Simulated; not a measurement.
# CsNi5TeS2 (element-swapped structure): how the settings move a single-point run

Question: which choices in the input matter for CsNi5TeS2 (element-swapped structure)?

Method: reference: DFT r2SCAN, plane waves, PAW, scalar-relativistic, no spin polarisation.

### Step 1. Starting point

It takes space group P4/mmm (No. 123, tetragonal). The conventional cell has a = 3.982 Å, b = 3.982 Å, c = 10.378 Å, α = 90.00°, β = 90.00°, γ = 90.00°. Cs (site symmetry 4/mmm) is surrounded by 8 S at 3.39 Å and 8 Ni at 3.73 Å. Te (site symmetry 4/mmm) has 12 Ni at 2.82 to 2.85 Å as nearest neighbours. Ni (site symmetry 4/mmm) has 4 Te at 2.82 Å and 8 Ni at 2.85 Å as nearest neighbours. Ni (site symmetry 2mm) is surrounded by 2 S at 2.36 Å and 6 Ni at 2.82 to 2.85 Å and 2 Te at 2.85 Å. S (site symmetry 4mm) is surrounded by 5 Ni at 2.36 to 3.31 Å and 4 Cs at 3.39 Å.

Coordinates:

```
CELL_PARAMETERS angstrom
3.98201 0.00000 0.00000
0.00000 3.98201 0.00000
0.00000 0.00000 10.37813
ATOMIC_POSITIONS crystal
Cs 0.50000 0.50000 0.50000
Te 0.50000 0.50000 0.00000
Ni 0.00000 0.00000 0.00000
Ni 0.00000 0.50000 0.19644
Ni 0.50000 0.00000 0.19644
Ni 0.00000 0.50000 0.80356
Ni 0.50000 0.00000 0.80356
S 0.00000 0.00000 0.31865
S 0.00000 0.00000 0.68135
```

### Step 2. Reference

input.yaml

```yaml
crystal:
  lattice:
    - [3.982006, 0.0, 0.0]
    - [0.0, 3.982006, 0.0]
    - [0.0, 0.0, 10.378126]
  atoms:
    - { symbol: Cs, position: [0.5, 0.5, 0.5] }
    - { symbol: Te, position: [0.5, 0.5, 0.0] }
    - { symbol: Ni, position: [0.0, 0.0, 0.0] }
    - { symbol: Ni, position: [0.0, 0.5, 0.19644] }
    - { symbol: Ni, position: [0.5, 0.0, 0.19644] }
    - { symbol: Ni, position: [0.0, 0.5, 0.80356] }
    - { symbol: Ni, position: [0.5, 0.0, 0.80356] }
    - { symbol: S, position: [0.0, 0.0, 0.31865] }
    - { symbol: S, position: [0.0, 0.0, 0.68135] }
  symmetry: { tolerance: 0.0003 }
kpoints:
  mp_grid: { grid: [5, 5, 2], shift: [0, 0, 0] }
magnetization:
  spin_polarized: false
scf:
  occupations: { method: cold, width: 0.0564 }
hamiltonian:
  pseudopotentials: { kind: paw }
  xc: r2scan
basis:
  ecutwfc: 500
output:
  forces: true
  stress: true
  eigenvalues: true
```

Run with:

```
dft run input.yaml --threads 1 --pin off --max-ram 2560MiB --backend cpu --events-out ev --progress --plain --runs-dir out
```

Standard output, shortened:

```text
Warning: RAYON_NUM_THREADS=1 ignored (pool sized by the plan → 1); use --threads N
[...]
Pseudopotentials: kind: paw
Pseudopotential: Cs, paw, valence charge 9, recommended cutoff 500 eV (meta_gga), Cs.paw
Pseudopotential: Te, paw, valence charge 16, recommended cutoff 500 eV (meta_gga), Te.paw
Pseudopotential: Ni, paw, valence charge 18, recommended cutoff 500 eV (meta_gga), Ni.paw
Pseudopotential: S, paw, valence charge 6, recommended cutoff 500 eV (meta_gga), S.paw
Functional definition: r2SCAN
[...]
Crystal: 9 atoms, lattice volume = 164.559 Å³
Basis set: ecut = 500 eV, 4197 PW (Γ), exchange–correlation on 120×120×320 points (64 copies of the dense FFT grid, shifted against one another)
Bands: 77, of which v1, the nominal top of the filled ones, is band 64 counted from 1 (63 counted from 0)
Symmetry: 16 space group operations
Space group: P4/mmm (ITA 123), of the structure as read, at distance tolerance 1.6e-3 Å
k-points: 12 of 50
[...]
SCF iter   1: F=—  HF=-43720.450549 eV  |F-HF|=—  |Δ(HF+E_count)|=         —  Δρ=2.98e-2  dr2=1.19e0  dr2_τ=1.97e-1  ethr=1.77e-3  ⟨swp⟩=5.7  Hψ=3434  notcnv=0  defer=8
[...]
SCF iter  11: F=-43720.690585 eV  HF=-43720.690585 eV  |F-HF|=5.33e-9  |Δ(HF+E_count)|=   1.07e-8  S|Δr|=    0.00e0  Δρ=3.23e-6  dr2=1.25e-8  dr2_τ=2.12e-10  ethr=7.87e-11  ⟨swp⟩=10.2  Hψ=4611  notcnv=0
[...]
SCF converged after 11 iterations
Stability not checked: this state was not tested for a lower state beside it, because cold or Methfessel-Paxton smearing, or corrected tetrahedra, fill the levels in a way that the test cannot read (fill_not_monotonic; see scf.lower_state_search)
Free energy (F): -43720.690585 eV
[...]
E sigma→0 (E₀):  -43720.690217 eV
Entropy (-TS):   -0.001103 eV (-0.123 meV/atom)
Fermi energy:    11.485426 eV
[...]
--- Forces (eV/Å), atoms counted from 1 ---
  atom   1  Cs     0.00000000     0.00000000     0.00000000
  atom   2  Te     0.00000000    -0.00000000     0.00000000
  atom   3  Ni     0.00000000     0.00000000     0.00000000
  atom   4  Ni     0.00000000     0.00000000    -0.19320211
  atom   5  Ni     0.00000000     0.00000000    -0.19320211
  atom   6  Ni     0.00000000     0.00000000     0.19320211
  atom   7  Ni     0.00000000     0.00000000     0.19320211
  atom   8  S      0.00000000     0.00000000    -2.39093149
[...]
--- Stress (GPa, compression-positive) ---
      -12.929410       0.000000       0.000000
        0.000000     -12.929410       0.000000
        0.000000       0.000000      -9.637490
  P = ⅓ Tr σ = -11.8321 GPa (-118.321 kbar)
--- Band table (eV; the first three rows and the last of 12) ---
[...]
```

It took 30 s on 1 thread of an Arm CPU, shared host; peak memory 0.8 GiB.

### Step 3. Again, with mp_grid.grid [4, 4, 2], preconditioner none

input.yaml: that of step 2 with these lines changed.

```diff
@@ -17,3 +17,3 @@
 kpoints:
-  mp_grid: { grid: [5, 5, 2], shift: [0, 0, 0] }
+  mp_grid: { grid: [4, 4, 2], shift: [0, 0, 0] }
 magnetization:
@@ -22,2 +22,3 @@
   occupations: { method: cold, width: 0.0564 }
+  mixing: { preconditioner: none }
 hamiltonian:
```

Run with:

```
dft run input.yaml --threads 1 --pin off --max-ram 2560MiB --backend cpu --events-out ev --progress --plain --runs-dir out
```

Standard output, shortened:

```text
Warning: RAYON_NUM_THREADS=1 ignored (pool sized by the plan → 1); use --threads N
[...]
[... 6 set-up lines as earlier in the session ...]
[...]
Crystal: 9 atoms, lattice volume = 164.559 Å³
Basis set: ecut = 500 eV, 4197 PW (Γ), exchange–correlation on 120×120×320 points (64 copies of the dense FFT grid, shifted against one another)
Bands: 77, of which v1, the nominal top of the filled ones, is band 64 counted from 1 (63 counted from 0)
[... 1 set-up line as earlier in the session ...]
[...]
Free energy (F): -43720.695533 eV
[...]
E sigma→0 (E₀):  -43720.695303 eV
Entropy (-TS):   -0.000690 eV (-0.077 meV/atom)
Fermi energy:    11.486271 eV
[...]
--- Forces (eV/Å), atoms counted from 1 ---
  atom   1  Cs     0.00000000     0.00000000     0.00000000
  atom   2  Te     0.00000000     0.00000000     0.00000000
  atom   3  Ni    -0.00000000    -0.00000000     0.00000000
  atom   4  Ni     0.00000000     0.00000000    -0.22620186
  atom   5  Ni     0.00000000     0.00000000    -0.22620186
  atom   6  Ni     0.00000000     0.00000000     0.22620186
  atom   7  Ni     0.00000000     0.00000000     0.22620186
  atom   8  S      0.00000000     0.00000000    -2.50149068
[...]
--- Stress (GPa, compression-positive) ---
      -12.445909       0.000000       0.000000
        0.000000     -12.445909       0.000000
        0.000000       0.000000     -10.137490
  P = ⅓ Tr σ = -11.6764 GPa (-116.764 kbar)
--- Band table (eV; the first three rows and the last of 12) ---
[...]
```

Wall time 31 s (1 thread of an Arm CPU, shared host); peak memory 0.79 GiB.

Changing the k-point mesh and mixing moves the energy by -0.5 meV/atom, and the largest force goes from 2.39 to 2.50 eV/Å. Sampling errors of the energy have no fixed sign. Of the settings changed, the mesh is the one that moves energies this far.

### Step 4. Variant: occupations.method gaussian, occupations.width 0.001, ecutrho_ratio 4

input.yaml: that of step 2 with these lines changed.

```diff
@@ -21,3 +21,3 @@
 scf:
-  occupations: { method: cold, width: 0.0564 }
+  occupations: { method: gaussian, width: 0.001 }
 hamiltonian:
@@ -27,2 +27,3 @@
   ecutwfc: 500
+  ecutrho_ratio: 4
 output:
```

Run with:

```
dft run input.yaml --threads 1 --pin off --max-ram 2560MiB --backend cpu --events-out ev --progress --plain --runs-dir out
```

Standard output, shortened:

```text
Warning: RAYON_NUM_THREADS=1 ignored (pool sized by the plan → 1); use --threads N
[...]
[... 6 set-up lines as earlier in the session ...]
[...]
Crystal: 9 atoms, lattice volume = 164.559 Å³
Basis set: ecut = 500 eV, 4197 PW (Γ), exchange–correlation on 120×120×320 points (64 copies of the dense FFT grid, shifted against one another)
Bands: 77, of which v1, the nominal top of the filled ones, is band 64 counted from 1 (63 counted from 0)
[... 1 set-up line as earlier in the session ...]
[...]
SCF converged after 15 iterations
Free energy (F): -43720.690738 eV
[...]
E sigma→0 (E₀):  -43720.690720 eV
Entropy (-TS):   -0.000036 eV (-0.004 meV/atom)
Fermi energy:    11.477142 eV
[...]
--- Forces (eV/Å), atoms counted from 1 ---
  atom   1  Cs     0.00000000     0.00000000     0.00000000
  atom   2  Te     0.00000000    -0.00000000     0.00000000
  atom   3  Ni    -0.00000000    -0.00000000     0.00000000
  atom   4  Ni     0.00000000     0.00000000    -0.20262205
  atom   5  Ni     0.00000000     0.00000000    -0.20262205
  atom   6  Ni     0.00000000     0.00000000     0.20262205
  atom   7  Ni     0.00000000     0.00000000     0.20262205
  atom   8  S      0.00000000     0.00000000    -2.38766063
[...]
--- Stress (GPa, compression-positive) ---
      -12.881593       0.000000       0.000000
        0.000000     -12.881593       0.000000
        0.000000       0.000000      -9.749117
  P = ⅓ Tr σ = -11.8374 GPa (-118.374 kbar)
--- Band table (eV; the first three rows and the last of 12) ---
[...]
```

Run time: 36 s. Hardware: 1 thread of an Arm CPU, shared host; peak memory 0.8 GiB.

Changing the smearing hardly moves the energy: -0.1 meV/atom. Cost: 15 SCF cycles against 11.

### Step 5. Variant: mp_grid.grid [2, 2, 1]

input.yaml: that of step 2 with these lines changed.

```diff
@@ -17,3 +17,3 @@
 kpoints:
-  mp_grid: { grid: [5, 5, 2], shift: [0, 0, 0] }
+  mp_grid: { grid: [2, 2, 1], shift: [0, 0, 0] }
 magnetization:
@@ -31 +31,5 @@
   eigenvalues: true
+  write_density: true
+  write_potential: true
+  elf: true
+  volumetric_format: npy
```

Run with:

```
dft run input.yaml --threads 1 --pin off --max-ram 2560MiB --backend cpu --events-out ev --progress --plain --runs-dir out
```

Standard output, shortened:

```text
Warning: RAYON_NUM_THREADS=1 ignored (pool sized by the plan → 1); use --threads N
[...]
[... 6 set-up lines as earlier in the session ...]
[...]
Crystal: 9 atoms, lattice volume = 164.559 Å³
Basis set: ecut = 500 eV, 4197 PW (Γ), exchange–correlation on 120×120×320 points (64 copies of the dense FFT grid, shifted against one another)
Bands: 77, of which v1, the nominal top of the filled ones, is band 64 counted from 1 (63 counted from 0)
[... 1 set-up line as earlier in the session ...]
[...]
Entropy (-TS):   -0.010187 eV (-1.132 meV/atom)
Fermi energy:    11.581510 eV
Step filling:    the computed levels leave a gap of 0.0271 eV = 0.5 smearing widths at the electron count; against every level under it full and every level over it empty, smearing changes F+E_penalty+E_count by -6.536 meV and its σ→0 estimate by -3.140 meV
[...]
--- Forces (eV/Å), atoms counted from 1 ---
  atom   1  Cs    -0.00000000     0.00000000     0.00000000
  atom   2  Te    -0.00000000     0.00000000     0.00000000
  atom   3  Ni    -0.00000000     0.00000000     0.00000000
  atom   4  Ni     0.00000000     0.00000000    -0.41380454
  atom   5  Ni    -0.00000000     0.00000000    -0.41380454
  atom   6  Ni     0.00000000     0.00000000     0.41380454
  atom   7  Ni    -0.00000000     0.00000000     0.41380454
  atom   8  S      0.00000000    -0.00000000    -2.10443301
[...]
--- Stress (GPa, compression-positive) ---
      -12.888813       0.000000       0.000000
        0.000000     -12.888813       0.000000
        0.000000       0.000000     -10.441517
  P = ⅓ Tr σ = -12.0730 GPa (-120.730 kbar)
--- Band table (eV) ---
[...]
```

It took 18 s on 1 thread of an Arm CPU, shared host; peak memory 0.75 GiB.

Changing the k-point mesh moves the energy by +38.0 meV/atom, and the largest force goes from 2.39 to 2.10 eV/Å. The energy is not variational in the mesh, so the sign tells nothing. The variant is not converged in its settings.

### Step 6. Comparison

| run | ending | energy change | pressure (GPa) | gap (eV) | force (eV/Å) | cycles | time |
| --- | --- | --- | --- | --- | --- | --- | --- |
| reference | converged | 0 | -11.8 | 0.00 | 2.39 | 11 | 30 s |
| 1: mp_grid.grid [4, 4, 2], preconditioner none | converged | -0.5 meV/atom | -11.7 | 0.00 | 2.50 | 12 | 31 s |
| 2: occupations.method gaussian, occupations.width 0.001, ecutrho_ratio 4 | converged | -0.1 meV/atom (σ→0) | -11.8 | 0.00 | 2.39 | 15 | 36 s |
| 3: mp_grid.grid [2, 2, 1] | converged | +38.0 meV/atom | -12.1 | 0.00 | 2.10 | 15 | 18 s |

Times don't compare one to one where runs were asked for different outputs or read a saved state (see the inputs); cycles may leave out searches for a lower state.

Residual by cycle in the longest SCF loop of each run; runs are numbered as in the table. The quantity is the density residual dr2, in eV.

| cycle | reference | run 1 | run 2 | run 3 |
| --- | --- | --- | --- | --- |
| 1 | 1.19 | 1.3 | 1.22 | 1.45 |
| 2 | 0.365 | 10.3 | 0.634 | 0.488 |
| 4 | 0.0333 | 0.267 | 0.0266 | 0.381 |
| 5 | 0.0022 | 0.0156 | 0.0411 | 0.179 |
| 6 | 0.00106 | 0.00927 | 0.00769 | 0.0429 |
| 7 | 2.7e-5 | 0.00291 | 0.00129 | 0.0122 |
| 9 | 1.1e-5 | 1.4e-5 | 3.8e-4 | 0.0011 |
| 10 | 6.3e-7 | 1.7e-5 | 1.2e-4 | 8.5e-5 |
| 11 | 1.2e-8 | 5.5e-7 | 2.5e-5 | 2.3e-5 |
| 12 | - | 7.4e-8 | 1.5e-6 | 2.0e-6 |
| 14 | - | - | 2.8e-7 | 1.5e-7 |
| 15 | - | - | 7.5e-8 | 1.5e-8 |

The reference has no spin polarisation; with Ni present, a magnetic state may lie lower.

The reference is no final answer either: its mesh is coarse for a cell with so small a gap or none; the cell is far from equilibrium (-12 GPa, forces up to 2.4 eV/Å), so its values aren't those of the relaxed material; the structure is made up and not relaxed.
